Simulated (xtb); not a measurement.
# GFN1-xTB run of C8H7O3Rh (Rh(C5H4CH2OH)(CO)2)

We compute a structure relaxation of C8H7O3Rh (Rh(C5H4CH2OH)(CO)2). 

The calculation is run with xtb 6.7.1 later snapshot.

4 further runs of the same task are left out: 4 set aside as unsound or not needed.

**1. The system as given**

The species is C8H7O3Rh (19 atoms), meant as a singlet with charge 0. SMILES: `[O+]#[C-]->[Rh+]1234(<-[C-]#[O+])<-[cH]5[cH]->1[cH]->2[c-]->3(CO)[cH]->45`. The shape comes from GFN2-xTB, which is rough for such elements, and wasn't checked as a minimum. This is one conformer, not always the lowest. The run starts from this shape.

Some bond lengths: Rh1–C2 2.293 Å, C2–C3 1.504 Å, C3–O4 1.416 Å, Rh1–C5 2.229 Å, C2–C5 1.420 Å, Rh1–C6 2.290 Å, C5–C6 1.437 Å, Rh1–C7 2.298 Å, C6–C7 1.402 Å, Rh1–C8 2.216 Å, C2–C8 1.426 Å, C7–C8 1.436 Å, Rh1–C16 1.847 Å, C16–O17 1.146 Å, Rh1–C18 1.847 Å, C18–O19 1.146 Å. Some angles: Rh1–C2–C3 134.3°, Rh1–C2–C5 69.3°, Rh1–C2–C8 68.6°, C3–C2–C5 126.7°, C3–C2–C8 126.3°, C5–C2–C8 106.2°, C2–Rh1–C5 36.6°, C2–Rh1–C6 60.9°, C2–Rh1–C7 60.9°, C2–Rh1–C8 36.8°.

**2. A geometry optimisation at GFN1-xTB**

File .CHRG:

```
0
```

File .UHF:

```
0
```

File struc.tmol:

```
$coord
     -0.139008253727     -1.254740352229     -2.407737849908  rh
      0.067935654180      1.152222709968      1.188902294047  c
      0.436640118356      3.922995845678      1.705383341169  c
      0.119355102031      4.463268544709      4.305911050311  o
     -2.271053959314     -0.156526014903      1.055204170730  c
     -1.797715359618     -2.820945364319      1.269820366704  c
      0.825545754804     -3.178084704612      1.363834241404  c
      1.989560355790     -0.736256195415      1.160272943259  c
      2.321301776968      4.528388506963      1.070170801637  h
     -0.987740948081      5.066034486681      0.742624572455  h
      1.240548509033      3.402262914776      5.273110675417  h
     -4.105392211227      0.714921187468      1.273675407998  h
     -3.227387659203     -4.244835101963      1.568756142358  h
      1.808316723177     -4.926005780846      1.735826829036  h
      3.978723869093     -0.380534149716      1.477539062322  h
      2.352803511465     -1.516920954760     -4.837528803691  c
      3.852849211932     -1.638505933618     -6.395324534526  o
     -2.519534047441     -1.210993192444     -4.960814536061  c
     -3.945729250957     -1.185708656896     -6.589701763705  o
$end
```

Run with:

```sh
xtb struc.tmol --gfn 1 --opt vtight > run.log 2> xtb.err
```

Log:

```text
* xtb version 6.7.1
[...]
          :  # basis functions                  68          :
[...]
          :  # electrons                        66          :
[...]
          :  Hamiltonian                  GFN1-xTB          :
[...]
          :  net charge                          0          :
          :  unpaired electrons                  0          :
[...]
   *** convergence criteria satisfied after 11 iterations ***
[...]
   *** GEOMETRY OPTIMIZATION CONVERGED AFTER 89 ITERATIONS ***
[...]
   *** convergence criteria satisfied after 3 iterations ***
[...]
         ::                     SUMMARY                     ::
         :::::::::::::::::::::::::::::::::::::::::::::::::::::
         :: total energy             -38.732619758659 Eh    ::
         :: gradient norm              0.000050854885 Eh/a0 ::
         :: HOMO-LUMO gap              2.981303182678 eV    ::
         ::.................................................::
         :: SCC energy               -39.170519073233 Eh    ::
         :: -> electrostatic           0.098916560327 Eh    ::
         :: repulsion energy           0.448328107215 Eh    ::
         :: dispersion energy         -0.010428792641 Eh    ::
         :: halogen bond corr.         0.000000000000 Eh    ::
         :: add. restraining           0.000000000000 Eh    ::
         :: total charge              -0.000000000000 e     ::
         :::::::::::::::::::::::::::::::::::::::::::::::::::::
[...]
        33        2.0000           -0.4163898             -11.3305 (HOMO)
        34                         -0.3068289              -8.3492 (LUMO)
[...]
     #   Z sym  total        # sym  WBO       # sym  WBO       # sym  WBO
 ---------------------------------------------------------------------------
     1  45      4.459 --    16      1.167    18      1.165     7      0.443
                             5      0.359     2      0.332     6      0.265
                             8      0.265    19      0.197    17      0.197
     2   6      3.981 --     8      1.374     5      1.167     3      0.983
                             1      0.332
     3   6      3.925 --     2      0.983     9      0.972    10      0.970
                             4      0.959
     4   8      1.918 --     3      0.959    11      0.880
     5   6      3.992 --     6      1.384     2      1.167    12      0.960
                             1      0.359
     6   6      3.989 --     5      1.384     7      1.252    13      0.960
                             1      0.265
     7   6      3.994 --     6      1.252     8      1.237    14      0.959
[...]
          | TOTAL ENERGY              -38.732619758659 Eh   |
          | GRADIENT NORM               0.000050854885 Eh/α |
          | HOMO-LUMO GAP               2.981303182678 eV   |
           -------------------------------------------------
[...]
```

Standard error:

```text
normal termination of xtb
```

Run time: 1.4 s. Hardware: 1 thread of Arm Neoverse V2, shared host.

The path in brief:

```
step  energy from the first frame kept (eV)
   0                                 0.0000
   4                                -0.0124
   8                                -0.0232
  12                                -0.0234
  16                                -0.0238
  20                                -0.0240
  24                                -0.0240
  28                                -0.0242
  32                                -0.0246
  36                                -0.0249
  40                                -0.0264
  44                                -0.0276
  48                                -0.0317
  52                                -0.0346
  56                                -0.0367
  60                                -0.0375
  64                                -0.0378
  68                                -0.0379
  72                                -0.0379
  76                                -0.0380
  80                                -0.0380
  84                                -0.0380
  88                                -0.0381
```

After the run. Some bond lengths: Rh1–C2 2.274 Å, C2–C3 1.514 Å, C3–O4 1.412 Å, Rh1–C5 2.256 Å, C2–C5 1.448 Å, Rh1–C6 2.282 Å, C5–C6 1.402 Å, Rh1–C7 2.184 Å, C6–C7 1.428 Å, Rh1–C8 2.296 Å, C2–C8 1.404 Å, C7–C8 1.432 Å, Rh1–C16 1.865 Å, C16–O17 1.141 Å, Rh1–C18 1.865 Å, C18–O19 1.141 Å. Some angles: Rh1–C2–C3 133.4°, Rh1–C2–C5 70.7°, Rh1–C2–C8 72.9°, C3–C2–C5 123.5°, C3–C2–C8 126.9°, C5–C2–C8 107.9°, C2–Rh1–C5 37.3°, C2–Rh1–C6 61.1°, C2–Rh1–C7 61.5°, C2–Rh1–C8 35.8°.

**3. Results**

Level: GFN1-xTB.

| quantity | value |
| --- | --- |
| total energy at the end | -38.73262 Eh |
| dipole moment | 4.86 D |
| HOMO energy | -11.33 eV |
| LUMO energy | -8.35 eV |
| HOMO–LUMO gap | 2.98 eV |
| dispersion energy | -27.38 kJ/mol |

What this shows: At the final geometry: Some bond lengths: Rh1–C2 2.274 Å, C2–C3 1.514 Å, C3–O4 1.412 Å, Rh1–C5 2.256 Å, C2–C5 1.448 Å, Rh1–C6 2.282 Å, C5–C6 1.402 Å, Rh1–C7 2.184 Å, C6–C7 1.428 Å, Rh1–C8 2.296 Å, C2–C8 1.404 Å, C7–C8 1.432 Å, Rh1–C16 1.865 Å, C16–O17 1.141 Å, Rh1–C18 1.865 Å, C18–O19 1.141 Å. Some angles: Rh1–C2–C3 133.4°, Rh1–C2–C5 70.7°, Rh1–C2–C8 72.9°, C3–C2–C5 123.5°, C3–C2–C8 126.9°, C5–C2–C8 107.9°, C2–Rh1–C5 37.3°, C2–Rh1–C6 61.1°, C2–Rh1–C7 61.5°, C2–Rh1–C8 35.8°. The optimisation took 89 steps and changed the energy by -0.038 eV. Mulliken charges run from -0.56 on O4 to +0.38 on C16.
